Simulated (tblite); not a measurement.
# doublet C2H6GeSe+ at GFN1-xTB

We compute energy and gradient of doublet C2H6GeSe+. 

The results are computed with tblite 0.8.0.

13 further runs of the same task are left out: 13 set aside as unsound or not needed.

## (1) The system as given

C2H6GeSe+: 10 atoms, total charge +1, spin state doublet. As SMILES of the parent species, `C=C[Se][GeH3]`. The shape is that of a PBE0-D4/def2-TZVP optimisation. That shape belongs to the parent species and isn't relaxed for this state.

Bond lengths: C1–C2 1.324 Å, C2–Se3 1.905 Å, Se3–Ge4 2.353 Å, C1–H5 1.085 Å, C1–H6 1.084 Å, C2–H7 1.086 Å, Ge4–H8 1.538 Å, Ge4–H9 1.534 Å, Ge4–H10 1.537 Å. Some angles: C1–C2–Se3 122.9°, C2–Se3–Ge4 96.4°, C1–C2–H7 121.5°, Se3–C2–H7 115.5°, C2–C1–H5 120.4°, C2–C1–H6 122.2°, Se3–Ge4–H8 108.4°, Se3–Ge4–H9 106.4°, Se3–Ge4–H10 110.9°, H5–C1–H6 117.4°.

## (2) Energy and forces at GFN1-xTB

run.py reads:

```python
import json
import numpy as np
from tblite.interface import Calculator

symbols = ["C", "C", "Se", "Ge", "H", "H", "H", "H", "H", "H"]
numbers = np.array([6, 6, 34, 32, 1, 1, 1, 1, 1, 1])
positions = np.array([  # bohr
    [-0.073888, 3.065514, -3.048128],
    [0.621720, 1.037082, -1.757445],
    [1.792783, 1.188260, 1.642361],
    [-0.236972, -2.516170, 3.033199],
    [-0.584492, 2.909233, -5.027238],
    [-0.145131, 4.928595, -2.198696],
    [0.681624, -0.818629, -2.629743],
    [0.311616, -4.634553, 1.121552],
    [0.894218, -3.145071, 5.626471],
    [-3.104631, -2.111013, 3.242959],
])

tb = Calculator("GFN1-xTB", numbers, positions, charge=1, uhf=1)
tb.set("verbosity", 0)
tb.set("accuracy", 0.1)
sp = tb.singlepoint()

print(f"Total energy: {sp.get('energy') * 627.5095:.8f} kcal/mol")
eps = np.atleast_2d(sp.get("orbital-energies")) * 27.211386
occ = np.atleast_2d(sp.get("orbital-occupations"))
filled = occ.sum(axis=0) if eps.shape[0] == 1 else occ[0]
homo = np.nonzero(filled > 0.5)[0].max()
print("  MO   occupation   energy/eV")
for i in range(max(0, homo - 4), min(eps.shape[1], homo + 5)):
    print(f"{i + 1:4d} {filled[i]:10.4f} {eps[0, i]:12.4f}")
mu = sp.get("dipole") * 2.541746
print(f"Dipole moment: {np.linalg.norm(mu):.4f} D, components " + " ".join(f"{c:.4f}" for c in mu))
q = sp.get("charges")
g = sp.get("gradient")
print("atom     charge      dE/dx        dE/dy        dE/dz   (Eh/bohr)")
for i, s in enumerate(symbols):
    print(f"{s:<2}{i + 1:<3} {q[i]:9.4f} {g[i, 0]:12.7f} {g[i, 1]:12.7f} {g[i, 2]:12.7f}")
print(f"gradient norm {np.linalg.norm(g):.6f} Eh/bohr")
out = {k: np.asarray(sp.get(k)).tolist() for k in ("energy", "gradient", "charges", "dipole", "orbital-energies", "orbital-occupations")}
out.update(symbols=symbols, positions=(positions * 0.529177210903).tolist())
json.dump(out, open("results.json", "w"))
```

Launch:

```console
$ python run.py
```

The program printed:

```text
Total energy: -7498.48728030 kcal/mol
  MO   occupation   energy/eV
   8     2.0000     -18.6766
   9     2.0000     -17.9294
  10     1.9999     -17.6747
  11     1.9981     -17.6048
  12     1.0020     -17.2819
  13     0.0000     -12.8999
  14     0.0000     -12.4230
  15     0.0000     -11.5765
  16     0.0000     -11.4667
Dipole moment: 1.1634 D, components 0.3896 0.7233 0.8239
atom     charge      dE/dx        dE/dy        dE/dz   (Eh/bohr)
C 1      0.0476    0.0019622   -0.0145990    0.0068904
C 2      0.0422   -0.0127287    0.0151147   -0.0173477
Se3      0.2446    0.0124164    0.0009793    0.0095614
Ge4      0.3143   -0.0040438    0.0146890   -0.0076529
H 5      0.1099    0.0013434   -0.0009936   -0.0004087
H 6      0.0916    0.0000959    0.0007069    0.0019486
H 7      0.0859    0.0029857   -0.0010901    0.0001666
H 8      0.0072    0.0040361   -0.0097149   -0.0079479
H 9      0.0117    0.0055481   -0.0033067    0.0121133
H 10     0.0449   -0.0116153   -0.0017857    0.0026769
gradient norm 0.044923 Eh/bohr
```

It took 0.31 s on 1 thread of Intel Xeon at 2.50GHz (Skylake/Cascade Lake), shared host.

## (3) What came out

Level: GFN1-xTB.

| quantity | value |
| --- | --- |
| total energy | -11.94960 Eh |
| HOMO energy (as the program lists it) | -17.28 eV |
| LUMO energy (as the program lists it) | -12.90 eV |
| largest force on an atom | 1.352 eV/Å |

In words: Mulliken charges run from +0.01 on H8 to +0.31 on Ge4.
